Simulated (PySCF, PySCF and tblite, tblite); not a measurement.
# C₅H₁₀O₂: conformers and averaged spectra, part 3 of 4

PySCF and tblite. Atoms count from 0. The steps go on from the part before.

## Step 16: Couplings, conformer 1: B3LYP/pcSseg-1+pcJ-1

The job: settings as JSON, then the geometry in Å.

```
{"job": {"xc": "B3LYP", "basis": {"default": "pcSseg-1", "H": "pcJ-1"}, "nuclei": ["H", "F", "P", "Si", "B"], "kind": "j"}, "charge": 0, "multiplicity": 1}
C      2.879578     0.309718     0.415249
C      1.564184    -0.213228    -0.137372
C      0.356038     0.359105     0.581903
C     -0.952213    -0.206081     0.097442
O     -1.079164    -1.152833    -0.633945
O     -1.991080     0.476306     0.597191
C     -3.274198     0.015352     0.216077
H      3.001321     0.047598     1.478563
H      2.942320     1.407109     0.339225
H      3.738353    -0.108998    -0.129219
H      1.527446    -1.312488    -0.072698
H      1.484164     0.017869    -1.212788
H      0.409921     0.159991     1.667542
H      0.307216     1.457270     0.495945
H     -3.997908     0.688887     0.689046
H     -3.393091     0.038508    -0.876956
H     -3.437687    -1.018405     0.555500
```

What it wrote:

```text
coarse grid: 13808 points
cycle   1  E = -346.7494285689  dE =  8.151e-01  |g| = 9.748e-01  |ddm| = 3.130e+00
cycle   2  E = -346.3290132770  dE =  4.204e-01  |g| = 1.784e+00  |ddm| = 1.940e+00
cycle   3  E = -346.9084108315  dE = -5.794e-01  |g| = 3.270e-01  |ddm| = 1.463e+00
cycle   4  E = -346.9278390026  dE = -1.943e-02  |g| = 9.875e-02  |ddm| = 2.692e-01
cycle   5  E = -346.9292650845  dE = -1.426e-03  |g| = 3.108e-02  |ddm| = 6.162e-02
cycle   6  E = -346.9294720491  dE = -2.070e-04  |g| = 6.599e-03  |ddm| = 2.556e-02
cycle   7  E = -346.9294811239  dE = -9.075e-06  |g| = 1.635e-03  |ddm| = 5.736e-03
final grid: 132176 points
cycle   8  E = -347.0045317019  dE = -4.202e-05  |g| = 8.242e-03  |ddm| = 2.461e-02
cycle   9  E = -347.0045143103  dE =  1.739e-05  |g| = 1.245e-02  |ddm| = 1.394e-02
cycle  10  E = -347.0045455577  dE = -3.125e-05  |g| = 2.000e-03  |ddm| = 9.103e-03
cycle  11  E = -347.0045462732  dE = -7.154e-07  |g| = 3.377e-04  |ddm| = 1.341e-03
cycle  12  E = -347.0045462857  dE = -1.258e-08  |g| = 2.109e-04  |ddm| = 3.285e-04
cycle  13  E = -347.0045462940  dE = -8.252e-09  |g| = 2.456e-05  |ddm| = 1.329e-04
cycle  14  E = -347.0045462941  dE = -1.241e-10  |g| = 7.159e-06  |ddm| = 2.613e-05
converged SCF energy = -347.0045462941

Indirect spin-spin couplings (Hz)
  i      j    bonds     total        FC       PSO       DSO        SD
  7 H    8 H    2    -13.799   -13.676     2.348    -2.471         -
  7 H    9 H    2    -14.447   -14.295     2.428    -2.579         -
  7 H   10 H    3      4.388     4.506     0.388    -0.505         -
  7 H   11 H    3     16.699    17.106     2.365    -2.772         -
  7 H   13 H    4     -0.308    -0.195     0.396    -0.509         -
  8 H    9 H    2    -14.431   -14.281     2.430    -2.580         -
  8 H   10 H    3     17.173    17.576     2.359    -2.763         -
  8 H   11 H    3      4.114     4.245     0.426    -0.558         -
  8 H   12 H    4     -0.272    -0.179     0.271    -0.365         -
  9 H   10 H    3      3.848     3.967     0.359    -0.478         -
  9 H   11 H    3      3.957     4.073     0.329    -0.444         -
  9 H   12 H    4     -0.378    -0.161     1.218    -1.435         -
  9 H   13 H    4     -0.552    -0.336     1.203    -1.418         -
 10 H   11 H    2    -16.098   -16.133     1.710    -1.675         -
 10 H   12 H    3      4.167     4.226     0.272    -0.331         -
 10 H   13 H    3     15.454    15.816     2.278    -2.641         -
 11 H   12 H    3     15.408    15.777     2.281    -2.650         -
 11 H   13 H    3      4.848     4.899     0.199    -0.250         -
 11 H   14 H    6     -0.151     0.002     0.728    -0.881         -
 12 H   13 H    2    -20.848   -20.964     1.597    -1.480         -
 12 H   15 H    5      0.562     0.807     1.175    -1.420         -
 12 H   16 H    5      0.684     0.815     0.436    -0.566         -
 13 H   15 H    5      0.281     0.441     0.601    -0.761         -
 13 H   16 H    5      0.249     0.488     1.148    -1.386         -
 14 H   15 H    2    -11.182   -10.925     2.333    -2.590         -
 14 H   16 H    2    -11.042   -10.784     2.344    -2.602         -
 15 H   16 H    2    -13.290   -13.148     2.070    -2.212         -
```

Wall time 34 s (1 thread of Arm Neoverse V1, shared host); peak memory 1.1 GiB.

This run: HOMO -7.66 eV, LUMO 0.17 eV; dipole 1.66 D.

## Step 17: Couplings, conformer 2: B3LYP/pcSseg-1+pcJ-1

The job: settings as JSON, then the geometry in Å.

```
{"job": {"xc": "B3LYP", "basis": {"default": "pcSseg-1", "H": "pcJ-1"}, "nuclei": ["H", "F", "P", "Si", "B"], "kind": "j"}, "charge": 0, "multiplicity": 1}
C     -2.108296     0.259844    -0.897529
C     -1.753806    -0.409470     0.421495
C     -0.362964    -1.023108     0.437299
C      0.744872    -0.002166     0.428834
O      0.612975     1.179582     0.616602
O      1.933926    -0.577206     0.207363
C      3.052313     0.291562     0.225053
H     -1.413833     1.083973    -1.118794
H     -3.124815     0.680262    -0.870096
H     -2.067258    -0.456643    -1.734223
H     -2.486835    -1.200276     0.649445
H     -1.820243     0.326972     1.238364
H     -0.209383    -1.637895     1.341117
H     -0.203425    -1.708900    -0.411113
H      2.952828     1.077227    -0.539059
H      3.156369     0.779345     1.206121
H      3.930696    -0.330649     0.017346
```

What it wrote:

```text
coarse grid: 13808 points
cycle   1  E = -346.7480642586  dE =  8.121e-01  |g| = 9.748e-01  |ddm| = 3.104e+00
cycle   2  E = -346.3230247557  dE =  4.250e-01  |g| = 1.788e+00  |ddm| = 1.937e+00
cycle   3  E = -346.9067918502  dE = -5.838e-01  |g| = 3.310e-01  |ddm| = 1.473e+00
cycle   4  E = -346.9267565817  dE = -1.996e-02  |g| = 9.792e-02  |ddm| = 2.703e-01
cycle   5  E = -346.9281463978  dE = -1.390e-03  |g| = 3.131e-02  |ddm| = 6.026e-02
cycle   6  E = -346.9283544336  dE = -2.080e-04  |g| = 6.913e-03  |ddm| = 2.544e-02
cycle   7  E = -346.9283646527  dE = -1.022e-05  |g| = 1.430e-03  |ddm| = 6.031e-03
cycle   8  E = -346.9283650608  dE = -4.082e-07  |g| = 4.135e-04  |ddm| = 1.391e-03
final grid: 132176 points
cycle   9  E = -347.0045545608  dE = -4.532e-05  |g| = 7.124e-03  |ddm| = 2.334e-02
cycle  10  E = -347.0045445689  dE =  9.992e-06  |g| = 9.997e-03  |ddm| = 1.118e-02
cycle  11  E = -347.0045654934  dE = -2.092e-05  |g| = 1.399e-03  |ddm| = 6.860e-03
cycle  12  E = -347.0045658269  dE = -3.335e-07  |g| = 3.263e-04  |ddm| = 1.003e-03
cycle  13  E = -347.0045658373  dE = -1.039e-08  |g| = 2.261e-04  |ddm| = 3.306e-04
cycle  14  E = -347.0045658466  dE = -9.324e-09  |g| = 3.116e-05  |ddm| = 1.513e-04
cycle  15  E = -347.0045658468  dE = -1.864e-10  |g| = 7.310e-06  |ddm| = 2.774e-05
converged SCF energy = -347.0045658468

Indirect spin-spin couplings (Hz)
  i      j    bonds     total        FC       PSO       DSO        SD
  7 H    8 H    2    -14.933   -14.817     2.274    -2.389         -
  7 H    9 H    2    -13.180   -13.078     2.221    -2.322         -
  7 H   10 H    3     16.582    16.984     2.332    -2.734         -
  7 H   11 H    3      4.441     4.527     0.181    -0.266         -
  7 H   12 H    4     -0.799    -0.539     1.381    -1.641         -
  7 H   13 H    4     -0.325    -0.229     0.198    -0.293         -
  8 H    9 H    2    -14.344   -14.212     2.369    -2.501         -
  8 H   10 H    3      4.067     4.194     0.357    -0.484         -
  8 H   11 H    3      3.607     3.707     0.298    -0.398         -
  8 H   12 H    4      1.874     2.079     1.416    -1.620         -
  8 H   13 H    4     -0.384    -0.169     1.208    -1.422         -
  9 H   10 H    3      4.023     4.156     0.427    -0.560         -
  9 H   11 H    3     15.765    16.160     2.332    -2.727         -
  9 H   12 H    4     -0.461    -0.260     1.133    -1.335         -
 10 H   11 H    2    -15.139   -15.110     1.932    -1.960         -
 10 H   12 H    3      5.886     5.898    -0.082     0.070         -
 10 H   13 H    3      2.252     2.350     0.426    -0.524         -
 10 H   14 H    6     -0.215    -0.052     0.835    -0.998         -
 10 H   15 H    6     -0.202    -0.051     0.764    -0.915         -
 11 H   12 H    3      2.372     2.440     0.302    -0.369         -
 11 H   13 H    3     15.001    15.357     2.278    -2.633         -
 12 H   13 H    2    -20.867   -20.960     1.670    -1.577         -
 12 H   14 H    5      0.578     0.827     1.188    -1.436         -
 12 H   15 H    5      0.716     0.844     0.416    -0.545         -
 13 H   14 H    5      0.240     0.406     0.626    -0.792         -
 13 H   15 H    5      0.219     0.458     1.139    -1.377         -
 14 H   15 H    2    -13.275   -13.132     2.057    -2.200         -
 14 H   16 H    2    -11.092   -10.835     2.327    -2.584         -
 15 H   16 H    2    -11.116   -10.860     2.329    -2.585         -
```

Run time: 37 s. Hardware: 1 thread of Arm Neoverse V1, shared host; peak memory 1.1 GiB.

Key values: HOMO -7.67 eV, LUMO 0.12 eV; dipole 1.68 D.

## Step 18: Couplings, conformer 3: B3LYP/pcSseg-1+pcJ-1

The job: settings as JSON, then the geometry in Å.

```
{"job": {"xc": "B3LYP", "basis": {"default": "pcSseg-1", "H": "pcJ-1"}, "nuclei": ["H", "F", "P", "Si", "B"], "kind": "j"}, "charge": 0, "multiplicity": 1}
C      2.831378     0.025169    -0.406213
C      1.382281     0.476645    -0.468967
C      0.498805    -0.230401     0.561239
C     -0.924597     0.246053     0.473930
O     -1.385990     1.183762     1.070491
O     -1.631588    -0.478651    -0.405968
C     -2.970411    -0.065008    -0.605940
H      3.447187     0.551537    -1.150559
H      2.922940    -1.055160    -0.601115
H      3.268110     0.220238     0.585930
H      0.972799     0.291442    -1.476242
H      1.316761     1.564806    -0.302620
H      0.529047    -1.318483     0.398529
H      0.858922    -0.014413     1.577833
H     -3.535256    -0.090948     0.338083
H     -3.010275     0.962401    -0.999330
H     -3.405412    -0.764900    -1.329323
```

What it wrote:

```text
coarse grid: 13808 points
cycle   1  E = -346.7502059543  dE =  8.031e-01  |g| = 9.705e-01  |ddm| = 3.111e+00
cycle   2  E = -346.3435906852  dE =  4.066e-01  |g| = 1.766e+00  |ddm| = 1.769e+00
cycle   3  E = -346.9069945889  dE = -5.634e-01  |g| = 3.240e-01  |ddm| = 1.312e+00
cycle   4  E = -346.9261544488  dE = -1.916e-02  |g| = 9.964e-02  |ddm| = 2.621e-01
cycle   5  E = -346.9276289221  dE = -1.474e-03  |g| = 3.103e-02  |ddm| = 6.209e-02
cycle   6  E = -346.9278347937  dE = -2.059e-04  |g| = 6.496e-03  |ddm| = 2.486e-02
cycle   7  E = -346.9278434318  dE = -8.638e-06  |g| = 1.767e-03  |ddm| = 5.602e-03
final grid: 132176 points
cycle   8  E = -347.0034232714  dE = -3.957e-05  |g| = 8.552e-03  |ddm| = 2.142e-02
cycle   9  E = -347.0034026670  dE =  2.060e-05  |g| = 1.323e-02  |ddm| = 1.398e-02
cycle  10  E = -347.0034382691  dE = -3.560e-05  |g| = 2.195e-03  |ddm| = 9.074e-03
cycle  11  E = -347.0034391306  dE = -8.615e-07  |g| = 3.449e-04  |ddm| = 1.394e-03
cycle  12  E = -347.0034391448  dE = -1.419e-08  |g| = 2.005e-04  |ddm| = 3.208e-04
cycle  13  E = -347.0034391523  dE = -7.505e-09  |g| = 2.962e-05  |ddm| = 1.290e-04
cycle  14  E = -347.0034391525  dE = -1.852e-10  |g| = 7.246e-06  |ddm| = 2.863e-05
converged SCF energy = -347.0034391525

Indirect spin-spin couplings (Hz)
  i      j    bonds     total        FC       PSO       DSO        SD
  7 H    8 H    2    -14.427   -14.273     2.434    -2.587         -
  7 H    9 H    2    -14.489   -14.334     2.434    -2.589         -
  7 H   10 H    3      3.718     3.835     0.335    -0.453         -
  7 H   11 H    3      3.822     3.941     0.338    -0.457         -
  7 H   12 H    4     -0.391    -0.179     1.202    -1.414         -
  7 H   13 H    4     -0.478    -0.262     1.205    -1.421         -
  8 H    9 H    2    -13.750   -13.616     2.355    -2.488         -
  8 H   10 H    3      4.407     4.522     0.360    -0.474         -
  8 H   11 H    3     16.444    16.856     2.356    -2.768         -
  8 H   13 H    4     -0.362    -0.250     0.390    -0.502         -
  9 H   10 H    3     16.450    16.859     2.349    -2.758         -
  9 H   11 H    3      4.262     4.385     0.391    -0.514         -
  9 H   12 H    4     -0.352    -0.252     0.325    -0.425         -
 10 H   11 H    2    -14.550   -14.550     1.788    -1.788         -
 10 H   12 H    3      4.282     4.311     0.152    -0.181         -
 10 H   13 H    3     15.195    15.558     2.271    -2.634         -
 10 H   14 H    6     -0.162    -0.001     0.785    -0.946         -
 11 H   12 H    3     15.145    15.508     2.265    -2.628         -
 11 H   13 H    3      4.716     4.743     0.145    -0.172         -
 11 H   14 H    6     -0.187    -0.030     0.721    -0.878         -
 11 H   16 H    6     -0.152    -0.000     0.716    -0.868         -
 12 H   13 H    2    -11.349   -11.367     1.897    -1.879         -
 13 H   15 H    5     -0.205     0.028     1.082    -1.315         -
 14 H   15 H    2    -13.407   -13.266     2.050    -2.190         -
 14 H   16 H    2    -11.041   -10.782     2.330    -2.589         -
 15 H   16 H    2    -11.019   -10.765     2.320    -2.574         -
```

Wall time 36 s (1 thread of Arm Neoverse V1, shared host); peak memory 1.1 GiB.

Key values: HOMO -7.57 eV, LUMO 0.12 eV; dipole 1.86 D.

## Step 19: Couplings, conformer 4: B3LYP/pcSseg-1+pcJ-1

The job: settings as JSON, then the geometry in Å.

```
{"job": {"xc": "B3LYP", "basis": {"default": "pcSseg-1", "H": "pcJ-1"}, "nuclei": ["H", "F", "P", "Si", "B"], "kind": "j"}, "charge": 0, "multiplicity": 1}
C      2.160819     0.586279     0.323273
C      1.375327     0.432097    -0.969375
C      0.395927    -0.737163    -0.943050
C     -0.676675    -0.630125     0.110154
O     -1.033034    -1.518126     0.839112
O     -1.224090     0.594660     0.134855
C     -2.264862     0.785815     1.075097
H      1.491936     0.778744     1.178019
H      2.868196     1.427157     0.264428
H      2.739046    -0.323363     0.552947
H      2.068409     0.285415    -1.814257
H      0.816883     1.357775    -1.181455
H     -0.119468    -0.815666    -1.915647
H      0.909091    -1.694261    -0.770953
H     -1.913423     0.583131     2.097238
H     -2.579338     1.832224     0.980800
H     -3.111647     0.115296     0.864026
```

What it wrote:

```text
coarse grid: 13808 points
cycle   1  E = -346.7481595195  dE =  8.071e-01  |g| = 9.715e-01  |ddm| = 3.098e+00
cycle   2  E = -346.3472501548  dE =  4.009e-01  |g| = 1.756e+00  |ddm| = 1.820e+00
cycle   3  E = -346.9060223768  dE = -5.588e-01  |g| = 3.221e-01  |ddm| = 1.349e+00
cycle   4  E = -346.9250793379  dE = -1.906e-02  |g| = 9.827e-02  |ddm| = 2.664e-01
cycle   5  E = -346.9265185758  dE = -1.439e-03  |g| = 3.112e-02  |ddm| = 6.290e-02
cycle   6  E = -346.9267227965  dE = -2.042e-04  |g| = 6.443e-03  |ddm| = 2.488e-02
cycle   7  E = -346.9267313506  dE = -8.554e-06  |g| = 1.522e-03  |ddm| = 5.466e-03
final grid: 132176 points
cycle   8  E = -347.0031139463  dE = -4.117e-05  |g| = 7.875e-03  |ddm| = 2.117e-02
cycle   9  E = -347.0030950038  dE =  1.894e-05  |g| = 1.250e-02  |ddm| = 1.344e-02
cycle  10  E = -347.0031265169  dE = -3.151e-05  |g| = 2.281e-03  |ddm| = 8.843e-03
cycle  11  E = -347.0031274583  dE = -9.414e-07  |g| = 3.259e-04  |ddm| = 1.454e-03
cycle  12  E = -347.0031274697  dE = -1.148e-08  |g| = 1.982e-04  |ddm| = 3.076e-04
cycle  13  E = -347.0031274770  dE = -7.261e-09  |g| = 2.715e-05  |ddm| = 1.332e-04
cycle  14  E = -347.0031274772  dE = -1.496e-10  |g| = 7.288e-06  |ddm| = 2.575e-05
converged SCF energy = -347.0031274772

Indirect spin-spin couplings (Hz)
  i      j    bonds     total        FC       PSO       DSO        SD
  7 H    8 H    2    -14.740   -14.639     2.233    -2.333         -
  7 H    9 H    2    -13.723   -13.642     2.146    -2.226         -
  7 H   10 H    3     16.749    17.144     2.312    -2.707         -
  7 H   11 H    3      4.389     4.466     0.177    -0.253         -
  7 H   12 H    4     -0.695    -0.448     1.346    -1.593         -
  7 H   13 H    4     -0.341    -0.228     0.375    -0.488         -
  7 H   14 H    7      0.168     0.013    -0.957     1.111         -
  8 H    9 H    2    -14.293   -14.156     2.367    -2.504         -
  8 H   10 H    3      3.990     4.116     0.353    -0.480         -
  8 H   11 H    3      3.617     3.718     0.286    -0.386         -
  8 H   12 H    4      1.808     2.008     1.430    -1.630         -
  8 H   13 H    4     -0.543    -0.328     1.206    -1.421         -
  8 H   16 H    7     -0.167    -0.004     0.838    -1.001         -
  9 H   10 H    3      4.031     4.165     0.422    -0.556         -
  9 H   11 H    3     16.330    16.718     2.312    -2.700         -
  9 H   12 H    4     -0.542    -0.328     1.223    -1.438         -
  9 H   16 H    7     -0.161     0.000     0.780    -0.942         -
 10 H   11 H    2    -15.293   -15.282     1.897    -1.908         -
 10 H   12 H    3      4.910     4.940     0.055    -0.085         -
 10 H   13 H    3      3.641     3.708     0.261    -0.328         -
 10 H   14 H    6     -0.171     0.010     0.933    -1.115         -
 11 H   12 H    3      3.965     3.981     0.055    -0.071         -
 11 H   13 H    3     15.375    15.725     2.271    -2.620         -
 12 H   13 H    2    -16.516   -16.547     1.833    -1.802         -
 12 H   14 H    5      0.437     0.688     1.201    -1.451         -
 12 H   16 H    5      0.664     0.792     0.419    -0.547         -
 13 H   14 H    5     -0.252    -0.042     0.887    -1.097         -
 13 H   16 H    5     -0.227    -0.008     0.983    -1.202         -
 14 H   15 H    2    -10.971   -10.720     2.300    -2.551         -
 14 H   16 H    2    -13.286   -13.145     2.042    -2.183         -
 15 H   16 H    2    -11.079   -10.827     2.305    -2.557         -
```

It took 34 s on 1 thread of Arm Neoverse V1, shared host; peak memory 1.1 GiB.

In short: HOMO -7.55 eV, LUMO 0.10 eV; dipole 2.00 D.

[end of part 3 of 4]
